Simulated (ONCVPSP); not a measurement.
# Cu: generating and testing an ONCV potential

Task: generate the file, and judge it by its errors in other configurations, its logarithmic derivatives, its ghosts and its cutoff.

The numbers are computed with ONCVPSP 4.0.1.1 (patched build) (LDA (Perdew-Wang 92), scalar-relativistic, spin-unpolarised reference atom).

### 1 Starting point

Typed settings, in words:

```
element                 : copper (Cu, Z = 29)
type                    : optimised norm-conserving Vanderbilt (ONCV)
frozen core             : [Ne]
valence charge          : 19
reference configuration : 3s2 3p6 3d10 4s1
partial waves           : 3s+4s: rc 1.10 bohr, ncon 4, nbas 7, qcut 13.1 1/bohr, 3 projectors, debl 3.9 Ha; 3p: rc 0.85 bohr, ncon 4, nbas 7, qcut 17.4 1/bohr, 1 projector; 3d: rc 1.05 bohr, ncon 4, nbas 8, qcut 15.2 1/bohr, 2 projectors, debl 2.2 Ha; f scattering state at 0.28 Ha: rc 1.10 bohr, ncon 3, nbas 7, qcut 11.5 1/bohr, 2 projectors, debl 3.3 Ha
local potential         : polynomial inside 0.85 bohr (lpopt 5, dvloc0 -1 Ha)
core correction         : Teter function, fcfact 1.75, rcfact 1.3
```

The outer shells as boxes (Hund's rule for the drawing; the calculation is spin-unpolarised):

```
[Ne] core
3s [↑↓]
3p [↑↓][↑↓][↑↓]
3d [↑↓][↑↓][↑↓][↑↓][↑↓]
4s [↑ ]
```

The nodes and maxima of the atom's own shells, from an earlier all-electron run, set the scale for the radii.

All-electron outer shells of the reference configuration (LDA (PZ), scalar-relativistic, ld1.x):

```json
{"shell": "2p", "level (eV)": "-916.44", "outermost node (bohr)": "–", "outermost maximum (bohr)": "0.16"}
{"shell": "3s", "level (eV)": "-114.15", "outermost node (bohr)": "0.29", "outermost maximum (bohr)": "0.61"}
{"shell": "3p", "level (eV)": "-72.03", "outermost node (bohr)": "0.26", "outermost maximum (bohr)": "0.62"}
{"shell": "3d", "level (eV)": "-5.32", "outermost node (bohr)": "–", "outermost maximum (bohr)": "0.60"}
{"shell": "4s", "level (eV)": "-4.87", "outermost node (bohr)": "0.89", "outermost maximum (bohr)": "2.24"}
{"shell": "4p", "level (eV)": "-0.79", "outermost node (bohr)": "0.98", "outermost maximum (bohr)": "3.52"}
```

### 2 The generation run

Contents of Cu.dat:

```
# ATOM AND REFERENCE CONFIGURATION
# atsym  z   nc   nv     iexc    psfile
  Cu 29.00    3    4  -001012      upf
#
#   n    l    f
    1    0    2.00
    2    0    2.00
    2    1    6.00
    3    0    2.00
    3    1    6.00
    3    2   10.00
    4    0    1.00
#
# PSEUDOPOTENTIAL AND OPTIMIZATION
# lmax
    3
#
#   l,   rc,      ep,       ncon, nbas, qcut
    0    1.10    0.00    4    7   13.10
    1    0.85    0.00    4    7   17.40
    2    1.05    0.00    4    8   15.20
    3    1.10    0.28    3    7   11.50
#
# LOCAL POTENTIAL
# lloc, lpopt,  rc(5),   dvloc0
    4    5    0.85   -1.00
#
# VANDERBILT-KLEINMAN-BYLANDER PROJECTORs
# l, nproj, debl
    0    3    3.90
    1    1    2.60
    2    2    2.20
    3    2    3.30
#
# MODEL CORE CHARGE
# icmod, fcfact, rcfact
    3    1.75    1.30
#
# LOG DERIVATIVE ANALYSIS
# epsh1, epsh2, depsh
   -6.00    5.00    0.04
#
# OUTPUT GRID
# rlmax, drl
    6.00    0.01
#
# TEST CONFIGURATIONS
# ncnf
    4
# nvcnf
#   n    l    f
    4
    3    0    2.00
    3    1    6.00
    3    2   10.00
    4    0    0.00
#
    4
    3    0    2.00
    3    1    6.00
    3    2    9.00
    4    0    0.00
#
    4
    3    0    2.00
    3    1    6.00
    3    2    8.00
    4    0    0.00
#
    4
    3    0    2.00
    3    1    6.00
    3    2    9.00
    4    0    1.00
#
```

On the command line:

```bash
$ oncvpsp.x < Cu.dat > Cu.out
```

Output in Cu.out (without the consistency checks and plot data):

```text
ONCVPSP  (Optimized Norm-Conservinng Vanderbilt PSeudopotential)
scalar-relativistic version 4.0.1.1, modified

#   n    l    f        energy (Ha)
    1    0    2.00    -3.2461996E+02
    2    0    2.00    -3.8968717E+01
    2    1    6.00    -3.3678021E+01
    3    0    2.00    -4.1949477E+00
    3    1    6.00    -2.6471307E+00
    3    2   10.00    -1.9566612E-01
    4    0    1.00    -1.7853985E-01

Reference configufation results
  iterations    39
  all-electron total energy (Ha)   -1.65226354D+03

Begin loop to  construct optimized pseudo wave functions
and semi-local pseudopoentials for all angular momenta

   Wellstate for l =  0  n =  6
     eigenvalue =   3.7215
     asymptotic potential =   4.2215
     half-point radius =  2.9875

Calculating optimized projector #   1

 for l=   0

    Fraction of norm inside rc  0.914053
    Optimizing pswf for qcut=  13.09 a_B^-1,  ecut=  85.73 Ha
    Residual kinetic energy error=  2.10D-07 Ha

    Energy error per electron        Cutoff
         Ha          eV             Ha
         0.01000     0.27211       40.97
         0.00100     0.02721       53.61
         0.00010     0.00272       63.54
         0.00001     0.00027       71.88

Calculating optimized projector #   2

 for l=   0

    Fraction of norm inside rc  0.026018
    Optimizing pswf for qcut=  13.09 a_B^-1,  ecut=  85.73 Ha
    Residual kinetic energy error=  3.62D-08 Ha

    Energy error per electron        Cutoff
         Ha          eV             Ha
         0.01000     0.27211       23.67
         0.00100     0.02721       43.04
         0.00010     0.00272       56.51
         0.00001     0.00027       67.20

Calculating optimized projector #   3

 for l=   0

    Fraction of norm inside rc  0.042399
    Optimizing pswf for qcut=  13.09 a_B^-1,  ecut=  85.73 Ha
    Residual kinetic energy error=  3.13D-07 Ha

    Energy error per electron        Cutoff
         Ha          eV             Ha
         0.01000     0.27211       34.08
         0.00100     0.02721       51.26
         0.00010     0.00272       63.86
         0.00001     0.00027       73.93

Calculating optimized projector #   1

 for l=   1

    Fraction of norm inside rc  0.682916
    Optimizing pswf for qcut=  17.38 a_B^-1,  ecut= 150.98 Ha
    Residual kinetic energy error=  1.37D-07 Ha

    Energy error per electron        Cutoff
         Ha          eV             Ha
         0.01000     0.27211       35.35
         0.00100     0.02721       83.61
         0.00010     0.00272      106.40
         0.00001     0.00027      122.38

   Wellstate for l =  2  n =  5
     eigenvalue =   2.0043
     asymptotic potential =   2.5043
     half-point radius =  3.5810

Calculating optimized projector #   1

 for l=   2

    Fraction of norm inside rc  0.626419
    Optimizing pswf for qcut=  15.21 a_B^-1,  ecut= 115.66 Ha
    Residual kinetic energy error=  1.37D-05 Ha

    Energy error per electron        Cutoff
         Ha          eV             Ha
         0.01000     0.27211       75.21
         0.00100     0.02721       89.31
         0.00010     0.00272      100.88
         0.00001     0.00027      195.60

Calculating optimized projector #   2

 for l=   2

    Fraction of norm inside rc  0.055709
    Optimizing pswf for qcut=  15.21 a_B^-1,  ecut= 115.66 Ha
    Residual kinetic energy error=  1.77D-06 Ha

    Energy error per electron        Cutoff
         Ha          eV             Ha
         0.01000     0.27211       66.46
         0.00100     0.02721       84.48
         0.00010     0.00272       98.13
         0.00001     0.00027      108.53

   Wellstate for l =  3  n =  4
     eigenvalue =   0.2800
     asymptotic potential =   0.7800
     half-point radius = 11.2242

   Wellstate for l =  3  n =  5
     eigenvalue =   3.5800
     asymptotic potential =   4.0800
     half-point radius =  2.8650

Calculating optimized projector #   1

 for l=   3

    Fraction of norm inside rc  0.000017
    Optimizing pswf for qcut=  11.50 a_B^-1,  ecut=  66.12 Ha
    Residual kinetic energy error=  4.22D-10 Ha

    Energy error per electron        Cutoff
         Ha          eV             Ha
         0.01000     0.27211        0.66
         0.00100     0.02721        1.11
         0.00010     0.00272        3.01
         0.00001     0.00027       10.07

Calculating optimized projector #   2

 for l=   3

    Fraction of norm inside rc  0.054810
    Optimizing pswf for qcut=  11.50 a_B^-1,  ecut=  66.12 Ha
    Residual kinetic energy error=  9.72D-06 Ha

    Energy error per electron        Cutoff
         Ha          eV             Ha
         0.01000     0.27211       25.94
         0.00100     0.02721       42.47
         0.00010     0.00272       55.64
         0.00001     0.00027       66.00

Construct Vanderbilt / Kleinmman-Bylander projectors

B matrix Hermiticity error, ll=   0
   1   2    4.3250E-04
   1   3    9.9063E-04
   2   3   -1.2651E-04

  Orthonormal projector coefficients  2.9877E+01  6.4497E+00  8.5941E-01

B matrix Hermiticity error, ll=   2
   1   2   -2.3579E-04

  Orthonormal projector coefficients -1.3247E+01 -3.4039E+00

B matrix Hermiticity error, ll=   3
   1   2    7.9917E-07

  Orthonormal projector coefficients -3.8508E+00 -8.4473E-01

Model core correction analysis
  based on d2Exc/dn_idn_j

d2excae - all-electron derivatives

   -4.111604D-02   -3.848420D-02   -2.743010D-02   -1.784614D-03
   -3.848430D-02   -3.698857D-02   -2.694409D-02   -2.188155D-03
   -2.743036D-02   -2.694427D-02   -2.406293D-02   -7.434485D-03
   -1.784612D-03   -2.188100D-03   -7.431552D-03   -3.348891D-02

d2excps - pseudofunction derivatives with no core correction

   -4.451322D-02   -4.120289D-02   -3.099572D-02   -2.020309D-03
   -4.120308D-02   -3.948498D-02   -3.052185D-02   -2.334773D-03
   -3.099601D-02   -3.052203D-02   -2.620639D-02   -7.565409D-03
   -2.020339D-03   -2.334722D-03   -7.562478D-03   -3.350453D-02

rms 2nd derivative error    2.350096E-03

rmatch, rhocmatch    0.3521   76.9051

Teter function model core charge with specified parameters

d2excps - pseudofunction derivatives with core correction

   -4.157819D-02   -3.959302D-02   -3.007776D-02   -1.867317D-03
   -3.959307D-02   -3.841017D-02   -2.985047D-02   -2.251819D-03
   -3.007798D-02   -2.985064D-02   -2.576598D-02   -7.518587D-03
   -1.867315D-03   -2.251764D-03   -7.515655D-03   -3.349653D-02

rms 2nd derivative error    1.552092E-03

Pseudoatom total energy -195.769799

Diagnostic tests using Vanderbilt-Kleinman-Bylander pseudopotentials
  1 or more projectors used as specified by nproj input data

   l    rcore       rmatch      e in        delta e   norm test  slope test

   0   1.1036626   1.1371722  -4.1949477   0.0000084   1.0002403   1.0002350
   0   1.1036626   1.1371722  -0.1785398   0.0000077   1.0000737   1.0000586
   0   1.1036626   1.1371722   3.7214602   0.0002429   1.0004537   1.0004537

   1   0.8533421   0.8792514  -2.6471307  -0.0000735   0.9999907   1.0000419

   2   1.0520890   1.0840327  -0.1956661  -0.0000044   1.0001347   1.0001357
   2   1.0520890   1.0840327   2.0043339  -0.0000039   1.0003744   1.0003744

   3   1.1036626   1.1371722   0.2800000  -0.0000105   1.0000755   1.0000755
   3   1.1036626   1.1371722   3.5800000   0.0001301   1.0001726   1.0001726

 Testing for bound ghosts
   n   l    E NL Schr. Eq   E Basis Diag.   E Cutoff

   1   0       -4.194939       -4.194930    216.44
   2   0       -0.178532        0.112478    216.44

   2   1       -2.647204       -2.644732    211.94

   3   2       -0.195671       -0.176000    310.99

 Testing for highly-localized positive-energy ghosts
       l    <radius>/rc     E Basis Diag.   E Cutoff

       0        0.970616       44.454443    216.44  WARNING - GHOST(+)

Test configuration 0

   n   l     f        eae           eps        diff
   1   0  2.0000 -324.61996195
   2   0  2.0000  -38.96871653
   2   1  6.0000  -33.67802090
   3   0  2.0000   -4.19494765   -4.19493930    8.36D-06
   3   1  6.0000   -2.64713068   -2.64720415   -7.35D-05
   3   2 10.0000   -0.19566612   -0.19567051   -4.39D-06
   4   0  1.0000   -0.17853985   -0.17853219    7.66D-06

    Total energies and differences
      AE_ref= -1.65226354D+03  AE_tst= -1.65226354D+03  dif=  0.00D+00
      PS_ref= -1.95769799D+02  PS_tst= -1.95769799D+02  dif=  4.43D-12
      PSP excitation error= -4.43D-12

Test configuration 1

   n   l     f        eae           eps        diff
   1   0  2.0000 -324.93950587
   2   0  2.0000  -39.27851046
   2   1  6.0000  -33.98869132
   3   0  2.0000   -4.51415194   -4.51359311    5.59D-04
   3   1  6.0000   -2.96742625   -2.96702931    3.97D-04
   3   2 10.0000   -0.51474213   -0.51477465   -3.25D-05

    Total energies and differences
      AE_ref= -1.65226354D+03  AE_tst= -1.65195377D+03  dif=  3.10D-01
      PS_ref= -1.95769799D+02  PS_tst= -1.95460109D+02  dif=  3.10D-01
      PSP excitation error=  7.26D-05

Test configuration 2

   n   l     f        eae           eps        diff
   1   0  2.0000 -325.56606652
   2   0  2.0000  -39.91728589
   2   1  6.0000  -34.62600406
   3   0  2.0000   -5.13741963   -5.13749993   -8.03D-05
   3   1  6.0000   -3.58579148   -3.58596699   -1.76D-04
   3   2  9.0000   -1.10195248   -1.10197531   -2.28D-05

    Total energies and differences
      AE_ref= -1.65226354D+03  AE_tst= -1.65115671D+03  dif=  1.11D+00
      PS_ref= -1.95769799D+02  PS_tst= -1.94662928D+02  dif=  1.11D+00
      PSP excitation error= -4.17D-05

Test configuration 3

psatom: WARNING lschvkbb convergence error n,l,iter=   3   2   3
ea(ii),et,emin,emax -1.956705E-01 -2.152376E-01 -2.152376E-01 -2.152376E-01
run_config: WARNING for fully non-local PS atom, stg. 1
 WARNING no output for configuration 4

Test configuration 4

   n   l     f        eae           eps        diff
   1   0  2.0000 -325.16106617
   2   0  2.0000  -39.52375954
   2   1  6.0000  -34.23148671
   3   0  2.0000   -4.73655869   -4.73698983   -4.31D-04
   3   1  6.0000   -3.18461242   -3.18511845   -5.06D-04
   3   2  9.0000   -0.70584087   -0.70567816    1.63D-04
   4   0  1.0000   -0.51184258   -0.51191608   -7.35D-05

    Total energies and differences
      AE_ref= -1.65226354D+03  AE_tst= -1.65182606D+03  dif=  4.37D-01
      PS_ref= -1.95769799D+02  PS_tst= -1.95332385D+02  dif=  4.37D-01
      PSP excitation error=  6.59D-05
```

Wall time 6.1 s (1 thread of Neoverse-N1, shared host).

Partial waves on a coarse radial grid (AE all-electron, PS pseudo):

| r (bohr) | 3p AE | 3p PS |
| --- | --- | --- |
| 0.055 | -0.3722 | 0.0240 |
| 0.110 | -0.6459 | 0.0939 |
| 0.165 | -0.5692 | 0.2061 |
| 0.220 | -0.2715 | 0.3531 |
| 0.275 | 0.1026 | 0.5232 |
| 0.330 | 0.4611 | 0.7018 |
| 0.385 | 0.7587 | 0.8723 |
| 0.440 | 0.9802 | 1.0197 |
| 0.495 | 1.1273 | 1.1322 |
| 0.550 | 1.2097 | 1.2037 |
| 0.605 | 1.2410 | 1.2348 |
| 0.660 | 1.2331 | 1.2297 |
| 0.715 | 1.1973 | 1.1962 |
| 0.770 | 1.1425 | 1.1423 |
| 0.825 | 1.0757 | 1.0757 |
| 0.880 | 1.0024 | 1.0024 |
| 0.935 | 0.9264 | 0.9264 |
| 0.990 | 0.8505 | 0.8505 |
| 1.045 | 0.7765 | 0.7766 |
| 1.100 | 0.7059 | 0.7059 |
| 1.155 | 0.6393 | 0.6393 |
| 1.210 | 0.5772 | 0.5772 |
| 1.265 | 0.5197 | 0.5198 |
| 1.320 | 0.4670 | 0.4670 |
| 1.375 | 0.4188 | 0.4188 |
| 1.430 | 0.3749 | 0.3749 |

Densities times 4π (e/bohr³); a dash where the program caps the true core:

| r (bohr) | pseudo valence | true core | model core |
| --- | --- | --- | --- |
| 0.055 | 9.895 | – | 128.5 |
| 0.165 | 23.63 | – | 88.77 |
| 0.275 | 53.81 | 279.7 | 41.14 |
| 0.385 | 80.76 | 43.48 | 11.89 |
| 0.495 | 82.67 | 6.067 | 1.797 |
| 0.605 | 64.03 | 0.819 | 0.08026 |
| 0.715 | 42.06 | 0.1086 | 0.001273 |
| 0.825 | 25.84 | 0.01445 | 0.001293 |
| 0.935 | 15.77 | 0.00193 | 2.419e-05 |
| 1.045 | 9.737 | 0.0002601 | 8.934e-05 |
| 1.155 | 6.121 | 3.576e-05 | 8.68e-07 |
| 1.265 | 3.943 | 4.945e-06 | 1.145e-05 |
| 1.375 | 2.616 | 7.255e-07 | 2.55e-08 |

### 3 The configuration tests of the same run

1 test gave no usable energy difference (3s2 3p6 3d8 4s0).

The tests as a table, with energies relative to 3s2 3p6 3d10 4s1.

```tsv
valence configuration	charge	ΔE all-electron (eV)	error AE − PS (meV)
3s2 3p6 3d10 4s0	+1	8.429	+2.0
3s2 3p6 3d9 4s0	+2	30.118	-1.1
3s2 3p6 3d9 4s1	+1	11.904	+1.8
```

### 4 Logarithmic derivatives

Taken from the files of the generation run. The phase is arctan(r·R′/R) of the radial function R, unwrapped, with energies in Ha. A pole is an energy at which the radial function vanishes at the test radius. The pseudo phase is shifted by a multiple of π to meet the all-electron one at the reference energy. Levels narrower than the energy grid can be missing from the poles. The last column is the largest difference on the grid between −0.5 and +0.5 Ha.

```tsv
channel	radius (bohr)	reference (Ha)	poles AE	poles PS	window around the reference with phases within 0.05 rad (Ha)	largest difference near zero (rad)
s	1.12	-0.18	-3.02	-3.02	the whole range	0.000
p	0.86	-2.65	1.92	1.86	the whole range	0.002
d	1.06	-0.20	1.58	1.58	the whole range	0.000
f	1.12	0.28	none	none	the whole range	0.000
```

Phases (rad) along the scan:

| E (Ha) | p AE | p PS | f AE | f PS |
| --- | --- | --- | --- | --- |
| -5.96 | 0.264 | 0.258 | 1.307 | 1.307 |
| -5.40 | -0.015 | -0.020 | 1.296 | 1.296 |
| -4.84 | -0.323 | -0.327 | 1.285 | 1.285 |
| -4.28 | -0.609 | -0.611 | 1.272 | 1.272 |
| -3.72 | -0.839 | -0.840 | 1.258 | 1.258 |
| -3.16 | -1.013 | -1.014 | 1.242 | 1.242 |
| -2.60 | -1.143 | -1.143 | 1.223 | 1.223 |
| -2.04 | -1.241 | -1.241 | 1.201 | 1.201 |
| -1.48 | -1.317 | -1.318 | 1.175 | 1.175 |
| -0.92 | -1.379 | -1.379 | 1.145 | 1.145 |
| -0.36 | -1.429 | -1.429 | 1.107 | 1.107 |
| 0.20 | -1.471 | -1.472 | 1.061 | 1.061 |
| 0.76 | -1.507 | -1.509 | 1.003 | 1.003 |
| 1.32 | -1.540 | -1.542 | 0.926 | 0.926 |
| 1.88 | -1.569 | -1.572 | 0.824 | 0.824 |
| 2.44 | -1.595 | -1.599 | 0.682 | 0.682 |
| 3.00 | -1.621 | -1.626 | 0.482 | 0.482 |
| 3.56 | -1.645 | -1.651 | 0.206 | 0.206 |
| 4.12 | -1.669 | -1.676 | -0.133 | -0.133 |
| 4.68 | -1.693 | -1.702 | -0.474 | -0.474 |

### 5 Convergence and ghost test

From the same output: the cutoffs (Ha) at which the residual kinetic energy of the hardest occupied pseudo-wave falls to 1 and 0.1 mHa per electron are 89 Ha and 106 Ha.

The program's own ghost test: no bound ghost flagged; GHOST(+) flagged for s at 1209.7 eV.

Cutoff (Ha) at which the first wave of each channel reaches a given error (Ha per electron):

| error | s | p | d | f |
| --- | --- | --- | --- | --- |
| 1.0e-02 | 41.0 | 35.4 | 75.2 | 0.7 |
| 3.2e-03 | 47.6 | 67.8 | 82.8 | 0.9 |
| 1.0e-03 | 53.6 | 83.6 | 89.3 | 1.1 |
| 3.2e-04 | 58.8 | 95.6 | 95.4 | 1.8 |
| 1.0e-04 | 63.5 | 106.4 | 100.9 | 3.0 |
| 3.2e-05 | 67.8 | 114.6 | 107.7 | 5.5 |
| 1.0e-05 | 71.9 | 122.4 | 195.6 | 10.1 |

### 6 Outcome

| quantity | value |
| --- | --- |
| cutoffs for 1 and 0.1 mHa per electron, occupied waves | 89 Ha and 106 Ha |
| bound ghosts | none found |
| GHOST(+) flags | s at 1210 eV |
| largest test error (AE − PS) | +2.0 meV, for 3s2 3p6 3d10 4s0 (1 test unsolved) |
| largest phase difference near zero energy, channels read | 0.002 rad |
| rms error of d²Exc/dn², without and with the model core | 2.35 and 1.55 mHa |

By total energies transferability is very good where solved: the largest error is 2.0 meV on 8.4 eV, for 3s2 3p6 3d10 4s0. Of the tests 1 gave no usable energy difference, which is a warning in itself. The potential is very hard: the looser tolerance needs 89 Ha. The program's ghost test flags no bound state. Near zero energy the phases of the channels with partial waves agree within 0.002 rad. The program also flags highly localised states, GHOST(+) (s).
